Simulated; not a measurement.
# CH7BN2S: ladder of methods at one geometry

Wanted for CH7BN2S: a ladder of methods at one geometry.

Program: the Python package of the program. The levels of theory stand in the script. These are calculated values, not measurements.

## Step 1: The system

Bond lengths: N1–B2 1.470 Å, B2–C3 1.566 Å, C3–N4 1.506 Å, C3–S5 1.838 Å, N1–H6 1.100 Å, N1–H7 1.019 Å, B2–H8 1.181 Å, C3–H9 1.162 Å, N4–H10 1.110 Å, N4–H11 0.987 Å, S5–H12 1.415 Å. Angles (14 of 16 angles, heavy atoms first): N1–B2–C3 119.6°, B2–C3–N4 112.8°, B2–C3–S5 109.7°, N4–C3–S5 105.5°, N1–B2–H8 122.3°, C3–B2–H8 118.1°, B2–N1–H6 108.4°, B2–N1–H7 111.1°, B2–C3–H9 112.3°, N4–C3–H9 107.9°, S5–C3–H9 108.3°, C3–N4–H10 103.2°, C3–N4–H11 110.8°, C3–S5–H12 92.5°.

The script holds or builds the structure itself.

## Step 2: Script

Input file methods.py:

```python
"""CH7BN2S at several levels of theory."""

from pathlib import Path

import dft as az
from ase import Atoms
import numpy as np


def main() -> None:
    atoms = Atoms(["N", "B", "C", "N", "S", "H", "H", "H", "H", "H", "H", "H"], positions=[
        [-2.0371, 0.1577, -0.1254],
        [-0.7471, -0.2176, -0.7213],
        [0.5743, 0.0209, 0.0842],
        [1.3517, -1.247, 0.3197],
        [1.6961, 1.1142, -0.8779],
        [-2.0285, 1.2409, 0.068],
        [-2.1664, -0.2903, 0.7803],
        [-0.6642, -0.6993, -1.7961],
        [0.379, 0.5175, 1.1161],
        [0.689, -1.8302, 0.9928],
        [2.1567, -1.0686, 0.8618],
        [0.8735, 2.2468, -0.6682],
    ])
    mol = az.Crystal.molecule_from_ase(atoms)

    job = mol.calculation().basis(gaussian="def2-SVP")

    print("functional    E (Ha)        dipole (D)   HOMO (eV)  LUMO (eV)")
    for name in ["revpbe", "b3lyp", "lc_wpbe", "r2scan0", "blyp"]:
        report = job.functional(name).forces().orbitals().run(threads=1, backend="cpu", runs_dir="runs").report
        lines = Path(report["orbitals_path"]).read_text().splitlines()
        field_of = lambda key: [line.split("=")[1].strip() for line in lines if line.startswith(key)]
        orbitals = [(27.211386 * float(e), s, float(n)) for e, s, n in zip(field_of("Ene="), field_of("Spin="), field_of("Occup="))]
        homo = max(e for e, _, n in orbitals if n > 0.5)
        lumo = min(e for e, _, n in orbitals if n < 0.5)
        dipole = 4.803205 * np.linalg.norm(report["charge_distribution"]["dipole_moment_e_ang"])
        print(f"{name:10s} {report['free_energy_ev'] / 27.211386246:14.6f} {dipole:9.3f} {homo:11.3f} {lumo:10.3f}")


if __name__ == "__main__":
    main()
```

## Step 3: The input behind the calls

The package turns the script's settings into the engine's input (first run):

```yaml
crystal:
  periodic: [false, false, false]
  atoms:
    - { symbol: "N", position_ang: [-2.0371, 0.1577, -0.1254] }
    - { symbol: B, position_ang: [-0.7471, -0.2176, -0.7213] }
    - { symbol: C, position_ang: [0.5743, 0.0209, 0.0842] }
    - { symbol: "N", position_ang: [1.3517, -1.247, 0.3197] }
    - { symbol: S, position_ang: [1.6961, 1.1142, -0.8779] }
    - { symbol: H, position_ang: [-2.0285, 1.2409, 0.068] }
    - { symbol: H, position_ang: [-2.1664, -0.2903, 0.7803] }
    - { symbol: H, position_ang: [-0.6642, -0.6993, -1.7961] }
    - { symbol: H, position_ang: [0.379, 0.5175, 1.1161] }
    - { symbol: H, position_ang: [0.689, -1.8302, 0.9928] }
    - { symbol: H, position_ang: [2.1567, -1.0686, 0.8618] }
    - { symbol: H, position_ang: [0.8735, 2.2468, -0.6682] }
basis:
  gaussian:
    orbitals: def2-SVP
hamiltonian:
  xc: revpbe
output:
  orbitals: {}
  forces: true
```

## Step 4: Launch

Command:

```bash
> python methods.py
```

The program printed:

```text
functional    E (Ha)        dipole (D)   HOMO (eV)  LUMO (eV)
revpbe        -574.443929     3.555      -5.072     -2.094
b3lyp         -574.592081     3.559      -6.243     -1.395
lc_wpbe       -574.343522     3.794      -9.280      1.134
r2scan0       -574.412421     3.764      -6.704     -1.032
blyp          -574.481249     3.454      -4.954     -1.993
```

It took 28 s on 1 thread of Arm Neoverse V1, shared host; peak memory 0.31 GiB.

## Step 5: Inputs of later runs

The engine's inputs for some of the other runs:

Run 3, against run 1:

```diff
@@ -20 +20 @@
-  xc: revpbe
+  xc: lc_wpbe
```

Run 4, against run 1:

```diff
@@ -20 +20 @@
-  xc: revpbe
+  xc: r2scan0
```

Run 5, against run 1:

```diff
@@ -20 +20 @@
-  xc: revpbe
+  xc: blyp
```

## Step 6: The engine's runs

The 5 runs, in the order started:

```csv
run,functional,energy (eV),SCF cycles,CPU time (s)
1,revpbe,-15631.4156,21,4
2,b3lyp,-15635.4471,18,5.2
3,lc_wpbe,-15628.6834,18,5
4,r2scan0,-15630.5583,17,9
5,blyp,-15632.4312,20,4
```

Totals under unlike functionals or potentials can't be compared directly.

The fields below are those of run 1.

## Step 7: Orbitals and fields

The fields below are evaluated on a grid from the run's orbitals.

Frontier orbitals at revPBE/def2-SVP, with the share of their density that lies nearest to each atom:

```csv
orbital,energy (eV),lies on
HOMO-1,-5.43,N4 37 %; N1 28 %; H9 7 %
HOMO,-5.07,N1 29 %; S5 22 %; N4 11 %
LUMO,-2.09,B2 51 %; H8 11 %; S5 10 %
```

ELF in a plane through or near 6 of the atoms.

Values, 10 rows by 14 columns:
```
0.00 0.00 0.00 0.00 0.00 0.00 0.00 0.00 0.00 0.00 0.00 0.00 0.00 0.00
0.00 0.00 0.00 0.00 0.01 0.01 0.04 0.11 0.01 0.00 0.00 0.00 0.00 0.00
0.00 0.00 0.00 0.39 0.71 0.54 0.92 0.99 0.83 0.01 0.00 0.00 0.00 0.00
0.00 0.00 0.02 0.73 0.94 0.58 0.76 0.83 0.13 0.00 0.05 0.01 0.00 0.00
0.00 0.00 0.00 0.02 0.22 0.59 0.62 0.30 0.06 0.58 0.96 0.63 0.01 0.00
0.00 0.00 0.56 0.97 0.91 0.70 0.44 0.60 0.36 0.64 0.74 0.45 0.05 0.00
0.00 0.00 0.16 0.61 0.56 0.87 0.18 0.03 0.28 0.97 0.82 0.23 0.02 0.00
0.00 0.00 0.00 0.01 0.63 0.98 0.75 0.00 0.01 0.32 0.14 0.00 0.00 0.00
0.00 0.00 0.00 0.00 0.00 0.01 0.00 0.00 0.00 0.00 0.00 0.00 0.00 0.00
0.00 0.00 0.00 0.00 0.00 0.00 0.00 0.00 0.00 0.00 0.00 0.00 0.00 0.00
```
The map spans 10.1 Å across and 10.2 Å up, centred on the molecule. Atoms in the plane (x, y in Å): C3 (-0.5, 0.2), H6 (2.3, 0.4), H7 (1.9, -1.2), H10 (-1.3, -1.8), H11 (-2.5, -0.6), H12 (-0.1, 2.5).

On the surface of density 0.002 e/bohr³ the electrostatic potential runs from -1.79 V near N4 to 1.65 V near H10.

## Step 8: What came out

```
                                         quantity    value
                                    runs compared        5
HOMO-LUMO gap of the mean field (revPBE/def2-SVP)  2.98 eV
```

In words: All 5 runs converged, in 17 to 21 cycles. Caveats:
- The geometry is a force-field or estimated start, not a minimum of this method, and the basis set is short of its limit. A lower total doesn't mark the better method: functionals have no common bound, and MP2 and coupled cluster aren't variational.
- b3lyp holds the VWN-RPA fit, as in Gaussian; the form of ORCA and Turbomole is b3lyp5.
- Levels such as HOMO and LUMO are orbital energies: with these approximate functionals they aren't the ionisation energy and electron affinity, and their gap isn't the fundamental gap.
